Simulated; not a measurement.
**CdIrC4N4: a trial structure relaxed**

Where does this trial cell of CdIrC4N4 go when cell and atoms are let free?

Computed with an electronic-structure code (DFT PBE, scalar-relativistic, plane waves, PAW, unless a step's input says otherwise).

### Step 1. The system as given

Symmetry: P-43m, No. 215, cubic system. Conventional cell: a = 5.980 Å, b = 5.980 Å, c = 5.980 Å, α = 90.00°, β = 90.00°, γ = 90.00°. Cd (site symmetry -43m) has 4 C at 2.00 Å in its first shell of neighbours. Ir (site symmetry -43m) is surrounded by 4 N at 2.01 Å. C (site symmetry 3m) has 1 N at 1.17 Å and 1 Cd at 2.00 Å in its first shell of neighbours. N (site symmetry 3m) is surrounded by 1 C at 1.17 Å and 1 Ir at 2.01 Å.

Coordinates:

```
Cd Ir C N
1.0
     5.97962    0.00000    0.00000
     0.00000    5.97962    0.00000
     0.00000    0.00000    5.97962
Cd Ir C N
1 1 4 4
Direct
  0.00000 0.00000 0.00000
  0.50000 0.50000 0.50000
  0.19320 0.19320 0.19320
  0.19320 0.80680 0.80680
  0.80680 0.19320 0.80680
  0.80680 0.80680 0.19320
  0.30617 0.30617 0.30617
  0.30617 0.69383 0.69383
  0.69383 0.30617 0.69383
  0.69383 0.69383 0.30617
```

A structure generator made this guess: two interpenetrating cyanide-bridged diamond nets (P-43m, No. 215). Lengths come from tabulated atomic sizes and are only a guess.

### Step 2. The guess as it stands, on a coarse mesh

input.yaml

```yaml
crystal:
  lattice:
    - [5.97961674, 0.0, 0.0]
    - [0.0, 5.97961674, 0.0]
    - [0.0, 0.0, 5.97961674]
  atoms:
    - { symbol: Cd, position: [0.0, 0.0, 0.0] }
    - { symbol: Ir, position: [0.5, 0.5, 0.5], spin: 1.0 }
    - { symbol: C, position: [0.19320266, 0.19320266, 0.19320266] }
    - { symbol: C, position: [0.19320266, 0.80679734, 0.80679734] }
    - { symbol: C, position: [0.80679734, 0.19320266, 0.80679734] }
    - { symbol: C, position: [0.80679734, 0.80679734, 0.19320266] }
    - { symbol: "N", position: [0.30616974, 0.30616974, 0.30616974] }
    - { symbol: "N", position: [0.30616974, 0.69383026, 0.69383026] }
    - { symbol: "N", position: [0.69383026, 0.30616974, 0.69383026] }
    - { symbol: "N", position: [0.69383026, 0.69383026, 0.30616974] }
basis:
  ecutwfc: 420
kpoints:
  mp_grid: { grid: [4, 4, 4] }
hamiltonian:
  xc: pbe
scf:
  occupations: { method: gaussian, width: 0.1 }
  lower_state_search: "off"
output:
  forces: true
  stress: true
  eigenvalues: true
  populations: true
magnetization:
  spin_polarized: true
```

Started as:

```bash
$ dft run input.yaml --threads 1 --pin off --max-ram 2560MiB --backend cpu --events-out ev --progress --plain --runs-dir out
```

The log of the run:

```text
Warning: RAYON_NUM_THREADS=1 ignored (pool sized by the plan → 1); use --threads N
Engine: dft, x86_64-unknown-linux-gnu
Pseudopotentials: kind: paw
Pseudopotential: Cd, paw, valence charge 20, recommended cutoff 420 eV (normal), Cd.paw
Pseudopotential: Ir, paw, valence charge 17, recommended cutoff 420 eV (normal), Ir.paw
Pseudopotential: C, paw, valence charge 4, recommended cutoff 420 eV (normal), C.paw
Pseudopotential: N, paw, valence charge 5, recommended cutoff 420 eV (normal), N.paw
Functional definition: PBE
  parameter kappa = 0.804
  parameter beta = 0.06672455060314922
  exchange = pbe_x(kappa = kappa, mu = beta*pi^2/3)
  correlation = pbe_c(beta = beta)
Crystal: 10 atoms, lattice volume = 213.806 Å³
Basis set: ecut = 420 eV, 4139 PW (Γ), exchange–correlation on 80×80×80 points (8 copies of the dense FFT grid, shifted against one another)
Bands: 47, of which v1, the nominal top of the filled ones, is band 37 counted from 1 (36 counted from 0)
Symmetry: 24 space group operations
Space group: P-43m (ITA 215), of the structure as read, at distance tolerance 6.0e-5 Å
Magnetic group: BNS 215.70 (UNI 1572), of the structure as read, at distance tolerance 6.0e-5 Å
k-points: 10 of 64 (time reversal used)
Non-local potential: Cd, projectors of the file, l = 0: 3, l = 1: 2, l = 2: 2, l = 3: 1
Non-local potential: Ir, projectors of the file, l = 0: 3, l = 1: 2, l = 2: 2, l = 3: 1
Non-local potential: C, projectors of the file, l = 0: 2, l = 1: 2, l = 2: 1
Non-local potential: N, projectors of the file, l = 0: 2, l = 1: 2, l = 2: 1
PAW form: soft (Blöchl's): semilocal exchange-correlation on the pseudo side does not see the compensation charge
PAW one-centre angular grid: Cd, 590 points (default); XC on 64 Gauss nodes
PAW one-centre angular grid: Ir, 590 points (default); XC on 64 Gauss nodes
PAW one-centre angular grid: C, 110 points (default); XC on 64 Gauss nodes
PAW one-centre angular grid: N, 110 points (default); XC on 64 Gauss nodes
Initial density: superposition of atomic densities (chi_scale 0.1, normalization cell, long waves kept (reshape's long-wave potential 0.27 eV rms))
Starting moments: Σ|m| = 1 μB on 1 of 10 sites
Initial wavefunctions: pseudopotential atomic-orbital guess
Functional: x = pbe(κ = 0.804, μ = 0.2195149727645171), c = pbe(β = 0.06672455060314922)
SCF iter   1: F=—  HF=-22727.187608 eV  |F-HF|=—  |Δ(HF+E_count)|=         —  Δρ=5.14e-2 (↑4.81e-2 ↓5.14e-2)  dr2=2.55e1  dr2_m=4.25e-1  M=2.722 μB ∫|m|=2.722 μB  β_m=1.00  ethr=3.10e-3  ⟨swp⟩=6.0  Hψ=3870  notcnv=0  defer=5
preconditioner: auto → none  [metal: Δε(μ)=0.062 eV  Ē_g=12.090 eV  σ=0.100 eV  W_gap=0.34  n_scr=32 (ndim 8)  ℏωp=19.2 eV  f_vac=0.264  D(μ)=5.45/eV (n_scr^D=32)  sad-step TF]
SCF iter   2: F=—  HF=-22724.113902 eV  |F-HF|=—  |Δ(HF+E_count)|=    3.07e0  Δρ=3.07e-2 (↑3.06e-2 ↓3.07e-2)  dr2=9.79e0  dr2_m=4.98e-2  M=3.000 μB ∫|m|=3.007 μB  β_m=1.00  ethr=3.10e-3  ⟨swp⟩=3.0  Hψ=1915  notcnv=0  defer=20
preconditioner: auto → Resta (q_TF=auto, 2.281 Å⁻¹)  ε∞=3.6  [insulator: Δε(μ)=0.649 eV  Ē_g=11.860 eV  σ=0.100 eV  W_gap=1.00  n_scr=32 (ndim 8)  ℏωp=19.2 eV  f_vac=0.259  D(μ)=0.00/eV (n_scr^D=0)  ε∞_Penn≈3.6]
spin=Collinear: Resta preconditioning applied to the charge; magnetization (m = ρ↑ − ρ↓) channel mixes plain (no charge-response kernel on spin).
SCF iter   3: F=—  HF=-22721.446903 eV  |F-HF|=—  |Δ(HF+E_count)|=    2.67e0  Δρ=1.11e-2 (↑1.11e-2 ↓1.07e-2)  dr2=1.56e0  dr2_m=1.13e-3  M=3.000 μB ∫|m|=3.006 μB  β_m=0.30  ethr=3.10e-3  ⟨swp⟩=3.0  Hψ=1899  notcnv=0  defer=45
SCF iter   4: F=—  HF=-22720.976891 eV  |F-HF|=—  |Δ(HF+E_count)|=   4.70e-1  Δρ=6.54e-3 (↑6.00e-3 ↓6.54e-3)  dr2=3.72e-1  dr2_m=1.90e-3  M=3.000 μB ∫|m|=3.003 μB  β_m=0.30  ethr=2.14e-3  ⟨swp⟩=2.3  Hψ=1448  notcnv=0  defer=68
SCF iter   5: F=—  HF=-22720.907841 eV  |F-HF|=—  |Δ(HF+E_count)|=   6.91e-2  Δρ=2.27e-3 (↑2.26e-3 ↓2.27e-3)  dr2=4.36e-2  dr2_m=1.49e-3  M=3.000 μB ∫|m|=3.004 μB  β_m=0.30  ethr=5.09e-4  ⟨swp⟩=2.8  Hψ=1905  notcnv=0  defer=69
SCF iter   6: F=—  HF=-22720.918979 eV  |F-HF|=—  |Δ(HF+E_count)|=   1.11e-2  Δρ=1.28e-3 (↑1.12e-3 ↓1.28e-3)  dr2=8.70e-3  dr2_m=8.07e-4  M=3.000 μB ∫|m|=3.004 μB  β_m=0.30  ethr=5.97e-5  ⟨swp⟩=2.1  Hψ=1493  notcnv=0  defer=69
SCF iter   7: F=—  HF=-22720.925035 eV  |F-HF|=—  |Δ(HF+E_count)|=   6.06e-3  Δρ=7.79e-4 (↑7.79e-4 ↓6.63e-4)  dr2=3.42e-3  dr2_m=4.07e-4  M=3.000 μB ∫|m|=3.004 μB  β_m=0.30  ethr=1.19e-5  ⟨swp⟩=1.1  Hψ=1031  notcnv=0  defer=69
SCF iter   8: F=—  HF=-22720.928844 eV  |F-HF|=—  |Δ(HF+E_count)|=   3.81e-3  Δρ=4.19e-4 (↑4.19e-4 ↓3.44e-4)  dr2=1.63e-4  dr2_m=2.33e-4  M=3.000 μB ∫|m|=3.004 μB  β_m=0.30  ethr=4.68e-6  ⟨swp⟩=2.0  Hψ=1327  notcnv=0  defer=69
Mixer restart at iter 8: flushing history
spin-set hold released at iteration 8 (site moments contracting): the magnetisation degrees of freedom join the quasi-Newton model from the next iteration; the mixer history was flushed
SCF iter   9: F=—  HF=-22720.929588 eV  |F-HF|=—  |Δ(HF+E_count)|=   7.44e-4  Δρ=3.08e-4 (↑3.08e-4 ↓2.37e-4)  dr2=6.72e-5  dr2_m=1.25e-4  M=3.000 μB ∫|m|=3.004 μB  β_m=0.63  ethr=2.23e-7  ⟨swp⟩=2.0  Hψ=1331  notcnv=0  defer=69
SCF iter  10: F=—  HF=-22720.930411 eV  |F-HF|=—  |Δ(HF+E_count)|=   8.23e-4  Δρ=8.44e-5 (↑8.44e-5 ↓5.06e-5)  dr2=2.46e-5  dr2_m=3.89e-6  M=3.000 μB ∫|m|=3.004 μB  β_m=0.59  ethr=9.20e-8  ⟨swp⟩=2.0  Hψ=1593  notcnv=0  defer=69
SCF iter  11: F=—  HF=-22720.930456 eV  |F-HF|=—  |Δ(HF+E_count)|=   4.48e-5  Δρ=3.28e-5 (↑1.89e-5 ↓3.28e-5)  dr2=2.49e-6  dr2_m=9.58e-7  M=3.000 μB ∫|m|=3.004 μB  β_m=0.78  ethr=3.37e-8  ⟨swp⟩=2.0  Hψ=1401  notcnv=0  defer=69
SCF iter  12: F=—  HF=-22720.930460 eV  |F-HF|=—  |Δ(HF+E_count)|=   3.44e-6  Δρ=2.37e-5 (↑2.37e-5 ↓7.71e-6)  dr2=2.09e-6  dr2_m=2.60e-7  M=3.000 μB ∫|m|=3.004 μB  β_m=0.78  ethr=3.41e-9  ⟨swp⟩=2.1  Hψ=1419  notcnv=0  defer=69
SCF iter  13: F=—  HF=-22720.930460 eV  |F-HF|=—  |Δ(HF+E_count)|=   5.61e-7  Δρ=5.78e-6 (↑4.65e-6 ↓5.78e-6)  dr2=3.09e-7  dr2_m=1.51e-8  M=3.000 μB ∫|m|=3.004 μB  β_m=0.68  ethr=2.86e-9  ⟨swp⟩=2.0  Hψ=1296  notcnv=0  defer=69
iter 14 did not close the SCF: its close was put off for a magnetic moment that had not settled (scf_convergence_deferred on its scf_iter line)
SCF iter  14: F=-22720.930460 eV  HF=-22720.930460 eV  |F-HF|=6.37e-9  |Δ(HF+E_count)|=   2.62e-8  Δρ=3.24e-6 (↑3.24e-6 ↓1.81e-6)  dr2=2.85e-8  dr2_m=8.76e-9  M=3.000 μB ∫|m|=3.004 μB  β_m=0.83  ethr=1.37e-10  ⟨swp⟩=11.1  Hψ=3947  notcnv=0
SCF iter  15: F=-22720.930460 eV  HF=-22720.930460 eV  |F-HF|=1.95e-9  |Δ(HF+E_count)|=   2.31e-8  Δρ=8.13e-7 (↑8.13e-7 ↓7.03e-7)  dr2=1.51e-9  dr2_m=7.95e-10  M=3.000 μB ∫|m|=3.004 μB  ethr=3.90e-11  ⟨swp⟩=2.0  Hψ=2931  notcnv=0
SCF 1 converged in 15 iterations: F = -22720.930460 eV  dr2 = 1.51e-9
SCF converged after 15 iterations
Magnetization: 3.0000 μB (38.0000 up, 35.0000 down)
Absolute magnetization: 3.0055 μB (∫|ρ↑−ρ↓|, with the PAW one-centre terms)
Spin contamination: 0.0052 ħ² per cell (⟨S²⟩ above its minimum at these occupations)
Per-site moments (μB) at R_I (Å): [(0.018246095683484936, 0.8254124794947458), (1.2753420469874128, 0.8280937514406439), (0.037099755589965484, 0.48262501978016925), (0.037099755589965526, 0.48262501978016903), (0.03709975558996545, 0.48262501978016903), (0.03709975558996545, 0.48262501978016903), (0.027088698511240204, 0.48262501978016925), (0.02708869851124021, 0.48262501978016903), (0.027088698511240187, 0.48262501978016903), (0.027088698511240225, 0.48262501978016903)]
Free energy (F): -22720.930460 eV
Harris-Foulkes:  -22720.930460 eV  (|F-HF|=1.95e-9)
Internal energy: -22720.930460 eV  (E = F + TS)
E sigma→0 (E₀):  -22720.930460 eV
Fermi energy:    2.348914 eV
--- Per-component energies (eV) ---
  E_band       = -1309.525568
  E_kinetic    = 1985.776461
  E_local      = -10315.906473  (includes V_loc(G=0)·N_el)
  E_nonlocal   = 408.341466
  E_hartree    = 4263.668059
  E_xc         = -863.270028
  E_vxc        = -1045.411509  (∫ρ·V_xc dr)
  E_paw        = -14210.377840  (= ΣΔE_a)
  E_vpaw       = -869.660139  (= ΣTr[D̂ρ^β])
  E_aug_tail   = 0.000523  (compensation charges beyond the density's cutoff)
  E_ewald      = -3989.162629
  E_smearing   = -0.000000  (= −TS)
  E_closure    = 0.000000  (closes the sum)
  Σ components = -22720.930460   (vs F -22720.930460, Δ=0.00e0)
--- Forces (eV/Å), atoms counted from 1 ---
  atom   1  Cd     0.00000000    -0.00000000     0.00000000
  atom   2  Ir    -0.00000000    -0.00000000     0.00000000
  atom   3  C      1.54410177     1.54410177     1.54410177
  atom   4  C      1.54410177    -1.54410177    -1.54410177
  atom   5  C     -1.54410177     1.54410177    -1.54410177
  atom   6  C     -1.54410177    -1.54410177     1.54410177
  atom   7  N      0.00226870     0.00226870     0.00226870
  atom   8  N      0.00226870    -0.00226870    -0.00226870
  atom   9  N     -0.00226870     0.00226870    -0.00226870
  atom  10  N     -0.00226870    -0.00226870     0.00226870
  max |Σ_I F_I| component: 6.68e-16 eV/Å
--- Stress (GPa, compression-positive) ---
        6.069269      -0.000000       0.000000
        0.000000       6.069269      -0.000000
        0.000000      -0.000000       6.069269
  P = ⅓ Tr σ = 6.0693 GPa (60.693 kbar)
--- Band table (eV; the first three rows and the last of 20) ---
  k-point 0 ↑: bands = ["-99.8769", "-90.6705", "-60.9420", "-60.9420", "-60.9420", "-47.6908", "-47.6908", "-47.6908", "-15.9209", "-15.7880", "-15.7880", "-15.7880", "-7.2592", "-7.2592", "-7.2592", "-7.1308", "-5.9856", "-5.9856", "-5.8611", "-5.8611", "-5.8611", "-4.8586", "-2.8675", "-2.8675", "-2.4120", "-2.4120", "-2.4120", "-1.7891", "-1.7891", "-1.7891", "-0.7108", "-0.7108", "-0.7108", "0.5796", "0.5796", "1.5008", "1.5008", "1.5008", "6.2032", "6.2032", "6.2032", "6.5762", "6.7986", "6.7986", "6.9481", "6.9481", "6.9481"]
  k-point 1 ↑: bands = ["-99.8769", "-90.6705", "-60.9420", "-60.9420", "-60.9420", "-47.6908", "-47.6908", "-47.6908", "-15.9075", "-15.8014", "-15.7880", "-15.7880", "-7.3711", "-7.2574", "-7.2574", "-6.9236", "-6.0545", "-5.9825", "-5.9771", "-5.8679", "-5.8679", "-4.7456", "-2.9133", "-2.8748", "-2.3308", "-2.3210", "-2.3210", "-1.8708", "-1.8708", "-1.7991", "-0.9262", "-0.8053", "-0.8053", "0.6089", "0.6667", "1.6019", "1.6925", "1.6925", "6.0310", "6.0310", "6.2320", "6.4534", "6.6932", "6.9220", "6.9361", "6.9361", "7.2907"]
  k-point 2 ↑: bands = ["-99.8769", "-90.6705", "-60.9420", "-60.9420", "-60.9420", "-47.6908", "-47.6908", "-47.6908", "-15.8893", "-15.8196", "-15.7879", "-15.7879", "-7.4240", "-7.2555", "-7.2555", "-6.7103", "-6.2908", "-5.9794", "-5.9711", "-5.8746", "-5.8746", "-4.6518", "-2.9582", "-2.8821", "-2.2274", "-2.1493", "-2.1493", "-2.0341", "-2.0341", "-1.8087", "-1.1445", "-0.8892", "-0.8892", "0.6381", "0.7424", "1.6931", "1.8842", "1.8842", "5.8462", "5.8462", "6.2826", "6.3399", "6.5197", "6.9311", "6.9311", "7.4591", "7.5321"]
  k-point 9 ↓: bands = ["-99.8582", "-89.6760", "-60.9239", "-60.9239", "-60.9239", "-46.4497", "-46.4497", "-46.4497", "-15.7369", "-15.6640", "-15.6640", "-15.6640", "-7.1655", "-7.1655", "-7.1655", "-6.9051", "-5.9449", "-5.9449", "-5.4603", "-5.4603", "-5.4603", "-4.5653", "-2.6132", "-2.6132", "-2.6132", "-2.3012", "-2.3012", "-1.5460", "-1.5460", "-1.5460", "-0.6115", "-0.6115", "-0.6115", "1.2868", "1.2868", "2.9567", "2.9567", "2.9567", "6.5920", "6.5920", "6.5920", "7.0429", "7.0429", "7.0429", "7.1474", "7.1474", "8.5816"]
--- Löwdin populations: 10 sites ---
  site symbol       q [e]    m [muB]
     0     Cd     18.3849     0.0168
     1     Ir     15.8330     1.9494
     2      C      4.2609     0.1091
     3      C      4.2609     0.1091
     4      C      4.2609     0.1091
     5      C      4.2609     0.1091
     6      N      5.2489     0.1071
     7      N      5.2489     0.1071
     8      N      5.2489     0.1071
     9      N      5.2489     0.1071
  spilling = 0.010177 (of n_electrons = 73.000000)
```

Run time: 24 s. Hardware: 1 thread of AMD EPYC 7R13 (Zen 3), shared host; peak memory 0.51 GiB.

Site by site:

| atom | moment in the atom's sphere (μB) | Löwdin electrons |
| --- | --- | --- |
| Cd1 | 0.02 | 18.38 |
| Ir2 | 1.28 | 15.83 |
| C3 | 0.04 | 4.26 |
| C4 | 0.04 | 4.26 |
| C5 | 0.04 | 4.26 |
| C6 | 0.04 | 4.26 |
| N7 | 0.03 | 5.25 |
| N8 | 0.03 | 5.25 |
| N9 | 0.03 | 5.25 |
| N10 | 0.03 | 5.25 |

The Löwdin counts miss 0.74 of the 73 electrons, which the atomic orbitals do not span, so they are no charges.

The probe gives pressure 6.1 GPa, largest force 2.67 eV/Å, gap on this mesh 0.88 eV. A cheap, loose relaxation comes first.

(Continued in part 2 of 4.)
